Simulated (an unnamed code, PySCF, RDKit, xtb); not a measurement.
# MgNH2BrO: a search for the lowest isomer, part 2 of 2

Only the formula MgNH2BrO is given. Aim: find the structure of lowest free energy at 298.15 K, then its properties.

xtb, the unnamed code and PySCF; isolated molecules. Earlier steps stand in the parts before.

### Step 11. c956a at CCSD(T)/def2-TZVP

Contents of input.yaml:

```yaml
crystal:
  periodic: [false, false, false]
  atoms:
    - symbol: Br
      position_ang: [-3.288274, 1.473226, 1.393439]
    - symbol: Mg
      position_ang: [-1.520688, 0.331344, 0.332164]
    - symbol: N
      position_ang: [-0.303837, -0.839011, -0.639689]
    - symbol: O
      position_ang: [0.249448, 0.601893, -0.664564]
    - symbol: H
      position_ang: [0.495107, -1.370628, -0.285188]
    - symbol: H
      position_ang: [0.378712, 0.802319, -1.602663]
basis:
  gaussian:
    orbitals: def2-TZVP
correlation:
  method: ccsd_t
  frozen_orbitals: {O: 1, Mg: 1, H: 0, "N": 1, Br: 9}
```

Started as:

```bash
$ dft run input.yaml --threads 2 --pin off --max-ram 4350MiB --events-out events.jsonl --progress --plain --runs-dir runs
```

Log, shortened:

```text
Warning: RAYON_NUM_THREADS=2 ignored (pool sized by the plan → 2); use --threads N
Functional definition: HF
  name "HF"
[...]
1105 factors; integrals over basis functions are off by at most 1.3e-3 eV
[...]
mean field -78983.64749296 eV, -2902.5955083272 hartree, gradient 7.8e-6 eV, S^2 0.000000; 0 other end points of the search recorded, 0 dependent functions left out
12 core orbitals not correlated: weight in the atoms' cores, before any rotation towards them, 1.000 or more for the frozen orbitals, at most 0.000 for the correlated occupied ones
reference -78983.64749296 eV, -2902.5955083272 hartree; 20, 20 occupied and 122, 122 virtual orbitals, 1105 factors
second order -24.92589759 eV of doubles, -0.00000000 eV of singles
cycle   1  -24.86742364 eV  change    5.8e-2 eV  update   9.4e-2
[...]
cycle  10  -25.46926081 eV  change    3.2e-5 eV  update   2.4e-5
perturbative correction -0.81826306 eV, -0.0300706127 hartree
Total energy: -79009.93501683 eV, -2903.5615570109 hartree
```

It took 57 s on 2 threads of Arm Neoverse V2, shared host; peak memory 1.3 GiB.

### Step 12. Free energies and the winner

Energies in kcal/mol from c855a; G adds the thermal terms to the CCSD(T)/def2-TZVP energy. The columns left of the relaxed level are at the tight-binding geometries.

| label | SMILES | spin | GFN2-xTB | HF/STO-3G | r2SCAN-D4/def2-SVP | B3LYP-D3(BJ)/def2-SVP | HF/def2-TZVP | MP2/def2-TZVP | CCSD(T)/def2-TZVP | G | share at equilibrium | T1 |
| --- | --- | --- | --- | --- | --- | --- | --- | --- | --- | --- | --- | --- |
| c855a | [Br][Mg]1[NH2][O]1 ‡ | singlet | 0.0 | 0.0 | 0.0 | 0.0 | 0.0 | 0.0 | 0.0 | 0.0 | 100.0 % | 0.009 |
| c956a | [Br][Mg]1[NH][OH]1 ‡ | singlet | 11.4 | 31.1 | 25.0 | 18.1 | 17.8 | 18.2 | 17.2 | 15.6 | < 0.1 % | 0.010 |

‡ marks the bonded skeleton alone, with all bonds drawn single: no Lewis structure was assigned that passes a check against the bond lengths.

Lowest found: c855a, `[Br][Mg]1[NH2][O]1` ‡, a singlet of point group Cs. Bond lengths: Br1–Mg2 2.355 Å, Mg2–N3 2.105 Å, Mg2–O4 1.878 Å, N3–O4 1.460 Å, N3–H5 1.025 Å, N3–H6 1.025 Å. Angles: Br1–Mg2–N3 150.8°, Br1–Mg2–O4 166.7°, N3–Mg2–O4 42.5°, Mg2–N3–O4 60.4°, Mg2–O4–N3 77.0°, Mg2–N3–H5 127.2°, Mg2–N3–H6 127.2°, O4–N3–H5 108.4°, O4–N3–H6 108.4°, H5–N3–H6 105.6°.

```xyz
6

Br   -2.5188   -2.0556   -2.0653
Mg   -1.5466   -0.2952   -0.8404
N     0.0629    0.5164    0.2459
O    -1.1491    1.3070    0.0556
H     0.8569    1.0466   -0.1272
H     0.2374    0.4289    1.2522
```

‡ marks the bonded skeleton alone, with all bonds drawn single: no Lewis structure was assigned that passes a check against the bond lengths.

### Step 13. Density, orbitals and dipole (PBE0/def2-TZVPD)

Contents of input.yaml:

```yaml
crystal:
  periodic: [false, false, false]
  atoms:
    - {symbol: Br, position_ang: [-2.518792, -2.055621, -2.065330]}
    - {symbol: Mg, position_ang: [-1.546563, -0.295237, -0.840396]}
    - {symbol: N, position_ang: [0.062854, 0.516397, 0.245865]}
    - {symbol: O, position_ang: [-1.149107, 1.307029, 0.055603]}
    - {symbol: H, position_ang: [0.856933, 1.046610, -0.127178]}
    - {symbol: H, position_ang: [0.237429, 0.428920, 1.252204]}
basis:
  gaussian:
    orbitals: def2-TZVPD
magnetization:
  spin_polarized: false
  initial_magnetization: 0
hamiltonian:
  xc: {name: PBE0}
output: {forces: true, orbitals: {seedname: orbitals}}
```

Started as:

```bash
$ dft run input.yaml --threads 2 --pin off --max-ram 4350MiB --events-out events.jsonl --progress --plain --runs-dir runs
```

Log, shortened:

```text
Warning: RAYON_NUM_THREADS=2 ignored (pool sized by the plan → 2); use --threads N
Functional definition: PBE0
  name "PBE0"
[...]
1245 factors; their error is unknown
[...]
mean field -79048.83408871 eV, -2904.9910715359 hartree, gradient 1.5e-5 eV, S^2 0.000000; 0 other end points of the search recorded, 0 dependent functions left out
[...]
reference -79048.83413397 eV, -2904.9910731991 hartree; 32, 32 occupied and 155, 155 virtual orbitals, 1245 factors
Total energy: -79048.83413397 eV, -2904.9910731991 hartree
Atom 0 at    -2.518792    -2.055621    -2.065330 Å, force     0.088062     0.152643     0.107901 eV/Å
Atom 1 at    -1.546563    -0.295237    -0.840396 Å, force     0.181874     0.093555     0.123579 eV/Å
Atom 2 at     0.062854     0.516397     0.245865 Å, force    -0.130161     0.119187    -0.005093 eV/Å
Atom 3 at    -1.149107     1.307029     0.055603 Å, force     0.338547    -0.300223     0.017595 eV/Å
Atom 4 at     0.856933     1.046610    -0.127178 Å, force    -0.332768    -0.125899     0.086399 eV/Å
Atom 5 at     0.237429     0.428920     1.252204 Å, force    -0.145555     0.060737    -0.330380 eV/Å
Dipole moment:     0.579763     0.185958     0.343648 e Å
```

Run time: 5.4 s. Hardware: 2 threads of Arm Neoverse V2, shared host.

### Step 14. Frequencies after a tight-binding relaxation (GFN2-xTB)

Contents of start.xyz:

```xyz
6
c855a
Br    -2.518792    -2.055621    -2.065330
Mg    -1.546563    -0.295237    -0.840396
N      0.062854     0.516397     0.245865
O     -1.149107     1.307029     0.055603
H      0.856933     1.046610    -0.127178
H      0.237429     0.428920     1.252204
```

Started as:

```bash
$ xtb start.xyz --gfn 2 --ohess tight
```

Log, shortened:

```text
* xtb version 6.7.1
[...]
          :  # basis functions                  30          :
[...]
          :  # electrons                        22          :
[...]
          :  Hamiltonian                  GFN2-xTB          :
[...]
          :  net charge                          0          :
          :  unpaired electrons                  0          :
[...]
   *** convergence criteria satisfied after 20 iterations ***
[...]
   *** GEOMETRY OPTIMIZATION CONVERGED AFTER 13 ITERATIONS ***
[...]
   *** convergence criteria satisfied after 3 iterations ***
[...]
         ::                     SUMMARY                     ::
         :::::::::::::::::::::::::::::::::::::::::::::::::::::
         :: total energy             -12.646463793911 Eh    ::
         :: gradient norm              0.000299971067 Eh/a0 ::
         :: HOMO-LUMO gap              2.343160442405 eV    ::
         ::.................................................::
         :: SCC energy               -12.695650168562 Eh    ::
         :: -> isotropic ES            0.113804319738 Eh    ::
         :: -> anisotropic ES         -0.004934473263 Eh    ::
         :: -> anisotropic XC         -0.007726709963 Eh    ::
         :: -> dispersion             -0.002747366955 Eh    ::
         :: repulsion energy           0.049186374651 Eh    ::
         :: add. restraining           0.000000000000 Eh    ::
         :: total charge               0.000000000000 e     ::
         :::::::::::::::::::::::::::::::::::::::::::::::::::::
[...]
        11        2.0000           -0.3910053             -10.6398 (HOMO)
        12                         -0.3048951              -8.2966 (LUMO)
[...]
     #   Z          covCN         q      C6AA      α(0)
     1  35          0.756    -0.174   189.253    22.179
     2  12          2.192     0.469   105.296    23.925
     3   7          3.355    -0.184    24.974     7.422
     4   8          1.599    -0.450    21.886     6.314
     5   1          0.859     0.169     1.276     1.770
     6   1          0.859     0.169     1.276     1.770
[...]
          | TOTAL ENERGY              -12.646463793933 Eh   |
          | TOTAL ENTHALPY            -12.610183888172 Eh   |
          | TOTAL FREE ENERGY         -12.648333388238 Eh   |
          | GRADIENT NORM               0.000299955835 Eh/α |
[...]
```

### Step 15. Electronic excitations (TD-B3LYP/def2-SVPD)

An in-house driver calls PySCF's response routines at TD-B3LYP/def2-SVPD; it has no typed input.

Log:

```text
coarse grid: 28808 points
cycle   1  E = -2904.9179298229  dE = -7.948e-01  |g| = 7.972e-01  |ddm| = 3.014e+00
cycle   2  E = -2904.1454482777  dE =  7.725e-01  |g| = 1.989e+00  |ddm| = 2.628e+00
cycle   3  E = -2905.0551862289  dE = -9.097e-01  |g| = 1.340e-01  |ddm| = 1.983e+00
cycle   4  E = -2905.0586777805  dE = -3.492e-03  |g| = 9.346e-02  |ddm| = 3.471e-01
cycle   5  E = -2905.0608475669  dE = -2.170e-03  |g| = 1.772e-02  |ddm| = 1.409e-01
cycle   6  E = -2905.0608820883  dE = -3.452e-05  |g| = 3.072e-03  |ddm| = 1.809e-02
cycle   7  E = -2905.0608832487  dE = -1.160e-06  |g| = 2.098e-03  |ddm| = 4.576e-03
final grid: 57552 points
cycle   8  E = -2905.0608359005  dE =  1.205e-06  |g| = 3.251e-03  |ddm| = 4.570e-03
cycle   9  E = -2905.0608325021  dE =  3.398e-06  |g| = 5.150e-03  |ddm| = 6.702e-03
cycle  10  E = -2905.0608381374  dE = -5.635e-06  |g| = 5.102e-04  |ddm| = 4.100e-03
cycle  11  E = -2905.0608381879  dE = -5.053e-08  |g| = 2.050e-05  |ddm| = 3.787e-04
cycle  12  E = -2905.0608381880  dE = -6.776e-11  |g| = 4.303e-06  |ddm| = 2.361e-05
converged SCF energy = -2905.0608381880

Static polarisability (au): isotropic 57.014, principal 49.283 52.730 69.028

Singlet excitations
state   eV       nm        f      main configurations
  1   4.6000    269.5   0.00024   H->L 0.99
  2   5.0470    245.7   0.00223   H-1->L 0.99
  3   5.3732    230.7   0.03839   H-2->L 0.99
  4   5.3965    229.7   0.05584   H-3->L 0.99
  5   5.6277    220.3   0.03163   H->L+1 0.96
  6   5.7684    214.9   0.00002   H->L+2 0.98
  7   6.1142    202.8   0.00991   H-1->L+1 0.94
  8   6.4453    192.4   0.01382   H-1->L+2 0.64, H->L+3 0.31

Triplet excitations (Tamm-Dancoff, eV): 4.3051 4.8708 5.1406
```

The roots found:

```csv
excited state,energy (eV),strength
1,4.600,0.0002
2,5.047,0.0022
3,5.373,0.0384
4,5.396,0.0558
5,5.628,0.0316
6,5.768,0.0000
7,6.114,0.0099
8,6.445,0.0138
```

### Step 16. NMR shieldings (GIAO PBE0/pcSseg-1)

An in-house driver calls PySCF's response routines at GIAO PBE0/pcSseg-1; it has no typed input.

Log:

```text
coarse grid: 28808 points
cycle   1  E = -2904.4856743791  dE = -9.262e-01  |g| = 1.021e+00  |ddm| = 2.436e+00
cycle   2  E = -2904.0853577665  dE =  4.003e-01  |g| = 1.605e+00  |ddm| = 1.869e+00
cycle   3  E = -2904.6055922663  dE = -5.202e-01  |g| = 3.244e-01  |ddm| = 1.502e+00
cycle   4  E = -2904.6233229534  dE = -1.773e-02  |g| = 5.850e-02  |ddm| = 2.008e-01
cycle   5  E = -2904.6237715919  dE = -4.486e-04  |g| = 4.185e-02  |ddm| = 7.435e-02
cycle   6  E = -2904.6241192036  dE = -3.476e-04  |g| = 3.870e-03  |ddm| = 2.514e-02
cycle   7  E = -2904.6241226091  dE = -3.406e-06  |g| = 1.844e-03  |ddm| = 6.231e-03
final grid: 57552 points
cycle   8  E = -2904.6240917562  dE = -4.350e-08  |g| = 2.078e-03  |ddm| = 4.001e-03
cycle   9  E = -2904.6240914671  dE =  2.891e-07  |g| = 2.516e-03  |ddm| = 4.037e-03
cycle  10  E = -2904.6240926524  dE = -1.185e-06  |g| = 2.929e-04  |ddm| = 2.100e-03
cycle  11  E = -2904.6240926692  dE = -1.675e-08  |g| = 5.843e-05  |ddm| = 2.251e-04
cycle  12  E = -2904.6240926698  dE = -6.321e-10  |g| = 1.158e-05  |ddm| = 4.463e-05
converged SCF energy = -2904.6240926698

GIAO shielding tensors (ppm)
atom      isotropic    diamagn.    paramagn.     s11        s22        s33       span
  0 Br    3091.366    3123.823     -32.457   3027.580   3108.534   3137.984    110.405
  1 Mg     522.764     706.864    -184.100    417.234    512.700    638.357    221.123
  2 N      160.595     312.701    -152.107    107.992    123.904    249.889    141.897
  3 O      167.825     392.507    -224.683     50.612    121.152    331.710    281.098
  4 H       27.161      29.411      -2.250     21.591     25.299     34.594     13.002
  5 H       27.161      29.411      -2.250     21.591     25.299     34.593     13.002
```

Isotropic shieldings (absolute, not shifts; non-relativistic, which misses 10 ppm and more beside bromine and heavier atoms):

```
atoms  shielding (ppm)
  Br1           3091.4
  Mg2            522.8
   N3            160.6
   O4            167.8
   H5            27.16
   H6            27.16
```

### Step 17. The cation at the same geometry (PBE0/def2-TZVPD)

input.yaml, as its differences from that of step 13:

```diff
@@ -1 +1,3 @@
+basis:
+  gaussian: {orbitals: def2-TZVPD}
 crystal:
@@ -9,10 +11,4 @@
     - {symbol: H, position_ang: [0.237429, 0.428920, 1.252204]}
-basis:
-  gaussian:
-    orbitals: def2-TZVPD
-magnetization:
-  spin_polarized: false
-  initial_magnetization: 0
-hamiltonian:
-  xc: {name: PBE0}
-output: {forces: true, orbitals: {seedname: orbitals}}
+total_charge: 1
+magnetization: {spin_polarized: true, initial_magnetization: 1}
+hamiltonian: {xc: {name: PBE0}}
```

Started as:

```bash
$ dft run input.yaml --threads 2 --pin off --max-ram 4350MiB --events-out events.jsonl --progress --plain --runs-dir runs
```

Log:

```text
Warning: RAYON_NUM_THREADS=2 ignored (pool sized by the plan → 2); use --threads N
[... 2 set-up lines as earlier in the session ...]
  parameter a = 0.25
  parameter kappa = 0.804
  parameter beta = 0.06672455060314922
  exchange = (1 - a)*pbe_x(kappa = kappa, mu = beta*pi^2/3) + a*exact_x
  correlation = pbe_c(beta = beta)
1245 factors; their error is unknown
mean field evaluation 1: about -79024.5792 eV, gradient 5.9e1 eV
mean field evaluation 2: about -78881.6667 eV, gradient 1.4e2 eV
mean field evaluation 4: about -79036.8522 eV, gradient 1.5e1 eV
mean field evaluation 8: about -79038.6797 eV, gradient 5.4e0 eV
mean field evaluation 16: about -79038.9948 eV, gradient 1.5e-1 eV
mean field evaluation 32: about -79039.3612 eV, gradient 4.1e-2 eV
mean field evaluation 64: about -79039.0675 eV, gradient 1.4e0 eV
mean field -79039.36123737 eV, -2904.6429506701 hartree, gradient 6.9e-6 eV, S^2 0.757970; 7 other end points of the search recorded, 0 dependent functions left out
reference -79039.36128197 eV, -2904.6429523090 hartree; 32, 31 occupied and 155, 156 virtual orbitals, 1245 factors
Total energy: -79039.36128197 eV, -2904.6429523090 hartree
```

Wall time 30 s (2 threads of Arm Neoverse V2, shared host); peak memory 0.93 GiB.

Difference from the parent: 9.47 eV.

### Step 18. The anion at the same geometry (PBE0/def2-TZVPD)

input.yaml, as its differences from that of step 17:

```diff
@@ -1,3 +1 @@
-basis:
-  gaussian: {orbitals: def2-TZVPD}
 crystal:
@@ -11,4 +9,12 @@
     - {symbol: H, position_ang: [0.237429, 0.428920, 1.252204]}
-total_charge: 1
-magnetization: {spin_polarized: true, initial_magnetization: 1}
-hamiltonian: {xc: {name: PBE0}}
+basis:
+  gaussian:
+    orbitals: def2-TZVPD
+hamiltonian:
+  xc: {name: PBE0}
+total_charge: -1
+magnetization:
+  spin_polarized: true
+  initial_magnetization: 1
+scf:
+  lower_state_search: off
```

Started as:

```bash
$ dft run input.yaml --threads 2 --pin off --max-ram 4350MiB --events-out events.jsonl --progress --plain --runs-dir runs
```

Log, shortened:

```text
Warning: RAYON_NUM_THREADS=2 ignored (pool sized by the plan → 2); use --threads N
[... 2 set-up lines as earlier in the session ...]
[...]
1245 factors; their error is unknown
[...]
mean field -79048.80415501 eV, -2904.9899714925 hartree, gradient 7.5e-6 eV, S^2 0.751319; 0 other end points of the search recorded, 0 dependent functions left out
reference -79048.80418919 eV, -2904.9899727487 hartree; 33, 32 occupied and 154, 155 virtual orbitals, 1245 factors
Total energy: -79048.80418919 eV, -2904.9899727487 hartree
Checks for a lower state left out: stability, starts, cluster_reference, orbital_swaps, neighbouring_geometries, increment
```

Wall time 5.4 s (2 threads of Arm Neoverse V2, shared host); peak memory 0.56 GiB.

Parent less the species with the added electron: -0.03 eV. The extra electron isn't bound at this geometry, so the number measures the basis, not the molecule.

### Step 19. The triplet at the same geometry (PBE0/def2-TZVPD)

input.yaml, as its differences from that of step 18:

```diff
@@ -12,9 +12,6 @@
     orbitals: def2-TZVPD
-hamiltonian:
-  xc: {name: PBE0}
-total_charge: -1
 magnetization:
   spin_polarized: true
-  initial_magnetization: 1
-scf:
-  lower_state_search: off
+  initial_magnetization: 2
+hamiltonian:
+  xc: pbe0
```

Started as:

```bash
$ dft run input.yaml --threads 2 --pin off --max-ram 4350MiB --events-out events.jsonl --progress --plain --runs-dir runs
```

Log, shortened:

```text
Warning: RAYON_NUM_THREADS=2 ignored (pool sized by the plan → 2); use --threads N
[... 7 set-up lines as earlier in the session ...]
1245 factors; their error is unknown
mean field evaluation 1: about -79022.4703 eV, gradient 6.1e1 eV
mean field evaluation 2: about -78654.7989 eV, gradient 1.8e2 eV
mean field evaluation 4: about -79029.9463 eV, gradient 5.3e1 eV
mean field evaluation 8: about -79043.3915 eV, gradient 7.7e0 eV
mean field evaluation 16: about -79043.8477 eV, gradient 1.4e-1 eV
mean field evaluation 32: about -79044.2101 eV, gradient 9.5e-4 eV
mean field evaluation 64: about -79043.7544 eV, gradient 6.5e0 eV
mean field -79044.21012035 eV, -2904.8211438330 hartree, gradient 6.1e-6 eV, S^2 2.005875; 8 other end points of the search recorded, 0 dependent functions left out
reference -79044.21016755 eV, -2904.8211455674 hartree; 33, 31 occupied and 154, 156 virtual orbitals, 1245 factors
Total energy: -79044.21016755 eV, -2904.8211455674 hartree
```

Run time: 31 s. Hardware: 2 threads of Arm Neoverse V2, shared host; peak memory 0.72 GiB.

It lies 4.62 eV above the singlet.

### Step 20. Stability of the closed-shell solution (PBE0/def2-SVP)

Contents of geometry.xyz:

```xyz
6

Br    -2.518792    -2.055621    -2.065330
Mg    -1.546563    -0.295237    -0.840396
N      0.062854     0.516397     0.245865
O     -1.149107     1.307029     0.055603
H      0.856933     1.046610    -0.127178
H      0.237429     0.428920     1.252204
```

Contents of calc.py:

```python
from pyscf import gto, dft

system = gto.M(
    atom='geometry.xyz',
    verbose=3,
    max_memory=3100,
    basis='def2-svp',
)

myscf = dft.RKS(system)
myscf.xc = 'pbe0'
myscf = myscf.density_fit(auxbasis='def2-universal-jkfit')
myscf.max_cycle = 100
myscf.grids.level = 3
myscf.kernel()
if not myscf.converged:
    myscf = myscf.newton().run(myscf.mo_coeff, myscf.mo_occ)

e_final = myscf.e_tot
print('E = %.10f Eh' % e_final)
mo_i, mo_e, stable_i, stable_e = myscf.stability(internal=True, external=True, return_status=True)
print('stable: internal', stable_i, 'external', stable_e)
```

Started as:

```bash
$ OMP_NUM_THREADS=2 python calc.py
```

Log:

```text
converged SCF energy = -2904.44675048209
E = -2904.4467504821 Eh
<class 'pyscf.df.df_jk.DFRKS'> wavefunction is stable in the internal stability analysis
<class 'pyscf.df.df_jk.DFRKS'> wavefunction is stable in the real -> complex stability analysis
<class 'pyscf.df.df_jk.DFRKS'> wavefunction is stable in the RHF/RKS -> UHF/UKS stability analysis
stable: internal True external True
```

### Step 21. What came out

What follows sums up all 2 parts.

| quantity | value |
| --- | --- |
| lowest structure found | [Br][Mg]1[NH2][O]1 ‡, singlet, Cs |
| next finalist | [Br][Mg]1[NH][OH]1 ‡, singlet, 15.6 kcal/mol higher in G |
| share at equilibrium, among the finalists | 100.0 % |
| funnel | 20 starts, 12 minima at GFN2-xTB, 8 screening runs, 1 rescued, 3 relaxed, 2 ranked |
| harmonic wavenumbers, lowest and highest (B3LYP-D3(BJ)/def2-SVP) | 111 and 3488 cm⁻¹ |
| rotational constants, same geometry | 0.8481, 0.03853, 0.03708 cm⁻¹ |
| dipole moment (PBE0/def2-TZVPD) | 3.36 D |
| HOMO energy (PBE0/def2-TZVPD) | -7.26 eV |
| LUMO energy (PBE0/def2-TZVPD) | -1.20 eV |
| HOMO–LUMO gap (PBE0/def2-TZVPD) | 6.05 eV |
| lowest excitation (TD-B3LYP/def2-SVPD) | 4.60 eV (f = 0.000) |
| strongest of the states computed, same level | 5.40 eV (f = 0.056) |
| lowest triplet excitation, same level, Tamm-Dancoff | 4.31 eV |
| vertical ionisation energy | 9.47 eV |
| vertical electron affinity | -0.03 eV (unbound: the value depends on the basis) |
| vertical triplet less singlet | +4.62 eV |

In words: The lowest structure found is `[Br][Mg]1[NH2][O]1` ‡. The margin of 15.6 kcal/mol over the next finalist is beyond the usual error of the last level; it says nothing of structures that weren't ranked. GFN2-xTB, HF/STO-3G, r2SCAN-D4/def2-SVP, B3LYP-D3(BJ)/def2-SVP, HF/def2-TZVP and MP2/def2-TZVP already put its bonding pattern lowest among the structures in one piece. Lowest found is not proven lowest: the search is finite, and each finalist counts with one conformer. Patterns outside the rules of the enumeration were met only by chance. Bonds to the alkali or alkaline-earth atom are largely ionic, and its place along soft bends is ill-defined. The lowest isomer need not be the one that is made and kept in a bottle, which depends on barriers.

‡ marks the bonded skeleton alone, with all bonds drawn single: no Lewis structure was assigned that passes a check against the bond lengths.
